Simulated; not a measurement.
# NbAg: the cost of one run

Method: DFT PBEsol, scalar-relativistic, plane waves, PAW.

## (1) The starting structure

Symmetry: P-6m2, No. 187, hexagonal system. Conventional cell: a = 2.814 Å, b = 2.814 Å, c = 4.679 Å, α = 90.00°, β = 90.00°, γ = 120.00°. Ag (site symmetry -6m2) has 6 Ag at 2.81 Å and 6 Pd at 2.85 Å as nearest neighbours. Pd (site symmetry -6m2) has 6 Pd at 2.81 Å and 6 Ag at 2.85 Å as nearest neighbours.

As a file:

```
CELL_PARAMETERS angstrom
2.81408 0.00000 0.00000
-1.40704 2.43707 0.00000
0.00000 0.00000 4.67899
ATOMIC_POSITIONS crystal
Ag 0.00000 0.00000 0.50000
Pd 0.66667 0.33333 0.00000
```

The structure comes from the Materials Project (structure only).

## (2) Substitution of an element, cell strained: Pd → Nb, first probe

The change: Nb takes all sites of Pd, and lengths are scaled by 1.053 as a first guess of the size; strain xx, yy, zz, yz, xz, xy = +3.1, +3.1, +3.1, +0.0, +0.0, +0.0 %.

input.yaml

```yaml
crystal:
  lattice:
    - [3.0545855661, 0.0, 0.0]
    - [-1.5272927831, 2.6453486984, 0.0]
    - [0.0, 0.0, 5.0788796063]
  atoms:
    - { symbol: Ag, position: [0.0, 0.0, 0.5] }
    - { symbol: Nb, position: [0.66666667, 0.33333333, 0.0] }
basis:
  ecutwfc: 420
kpoints:
  mp_grid: { grid: [6, 6, 4] }
hamiltonian:
  xc: pbesol
scf:
  occupations: { method: gaussian, width: 0.1 }
output:
  forces: true
  stress: true
  eigenvalues: true
```

Launch:

```console
$ dft run input.yaml --threads 1 --pin off --max-ram 1331MiB --backend cpu --events-out ev --progress --plain --runs-dir out
```

What time and memory should one allow on 1 thread of an x86-64 CPU, shared host?

About 1.7 s, with a peak of 0.37 GiB.
